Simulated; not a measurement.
# GaH3+ (doublet): trial inputs and their diagnosis

3 inputs are run for GaH3+ (doublet) as typed; the log has to tell whether the result can be used and what must change.

Program: an electronic-structure code, Gaussian basis. Level of theory: the settings change from run to run. These are calculated values, not measurements.

16 further runs of the same task are left out: 6 for a known fault of the program, 4 that didn't finish, 6 set aside as unsound or not needed.

### 1 The system

The geometry is a PBE0/def2-TZVP stationary point (not a proven minimum). No spin-orbit coupling is included. The filled d shell of Ga may be among the frozen orbitals whatever the setting's name suggests; the logs give the count.

4 atoms, charge 1, spin multiplicity 2.

Atoms are counted from 1 here; the program's logs count them from 0.

Bond lengths: Ga1–H3 1.532 Å, Ga1–H4 1.532 Å. Angles: H3–Ga1–H4 170.9°.

### 2 Input 1

File in.yaml:

```yaml
crystal:
  periodic: [false, false, false]
  atoms:
    - {symbol: Ga, position_ang: [0.000000, 0.025333, 0.000000]}
    - {symbol: H, position_ang: [0.000000, -2.047258, 0.000000]}
    - {symbol: H, position_ang: [0.000000, 0.147438, -1.527170]}
    - {symbol: H, position_ang: [0.000000, 0.147438, 1.527170]}
basis:
  gaussian: {orbitals: def2-SVP}
total_charge: 1
magnetization: {spin_polarized: false, initial_magnetization: 1}
hamiltonian: {xc: r2scan}
correlation: {active_space: {window: {electrons: 3, orbitals: 3}}}
```

Launch:

```bash
> dft run in.yaml --threads 1 --pin off --events-out ev --progress --plain --max-ram 2393MiB
```

What it wrote:

```text
Error: invalid value for `correlation.active_space`: it starts from restricted Hartree–Fock orbitals; set hamiltonian.xc: hf without magnetization.spin_polarized
```

It took 0.03 s on 1 thread of Arm Neoverse V2, shared host.

What is wrong: The run was refused. An active space is asked on a functional's orbitals. To mend it, start from Hartree-Fock.

### 3 Input 2

File in.yaml:

```yaml
crystal:
  periodic: [false, false, false]
  atoms:
    - {symbol: Ga, position_ang: [0.000000, 0.025333, 0.000000]}
    - {symbol: H, position_ang: [0.000000, -2.047258, 0.000000]}
    - {symbol: H, position_ang: [0.000000, 0.147438, -1.527170]}
    - {symbol: H, position_ang: [0.000000, 0.147438, 1.527170]}
basis:
  gaussian: {orbitals: cc-pVDZ}
total_charge: 1
magnetization: {spin_polarized: false, initial_magnetization: 1}
correlation: {method: sc_nevpt2, electrons: outside_noble_gas}
accuracy: high
scf: {omitted_lower_state_checks: [cluster_reference]}
```

Same command.

What it wrote:

```text
Error: this correlation method needs an active space: name one as the reference
```

Wall time 0.03 s (1 thread of Arm Neoverse V2, shared host).

**Diagnosis.** The run was refused. This method needs an active space and has none. Cure: add an active_space block.

### 4 Input 3

File in.yaml:

```yaml
crystal:
  periodic: [false, false, false]
  atoms:
    - {symbol: Ga, position_ang: [0.000000, 0.025333, 0.000000]}
    - {symbol: H, position_ang: [0.000000, -2.047258, 0.000000]}
    - {symbol: H, position_ang: [0.000000, 0.147438, -1.527170]}
    - {symbol: H, position_ang: [0.000000, 0.147438, 1.527170]}
basis:
  gaussian: {orbitals: def2-SVPD}
total_charge: 1
magnetization: {spin_polarized: false, initial_magnetization: 2}
hamiltonian: {xc: {name: B3LYP}}
correlation: {method: ccsd_t, electrons: outside_noble_gas}
```

Same command.

What it wrote:

```text
Error: a molecule whose nuclei and cores have a total charge of 34 cannot have a net charge of 1 together with 2 unpaired electrons
```

It took 0.03 s on 1 thread of Arm Neoverse V2, shared host.

Diagnosis: The run was refused. The number of unpaired electrons doesn't fit the electron count. Cure: make charge and initial_magnetization agree.

### 5 How the runs ended

| input | level | ended | cause | time |
| --- | --- | --- | --- | --- |
| 1 | CASSCF(3,3)/def2-SVP | refused | an active space is asked on a functional's orbitals | 0.03 s |
| 2 | 'sc_nevpt2'/cc-pVDZ | refused | this method needs an active space and has none | 0.03 s |
| 3 | CCSD(T)/def2-SVPD | refused | the number of unpaired electrons doesn't fit the electron count | 0.03 s |

3 refused.
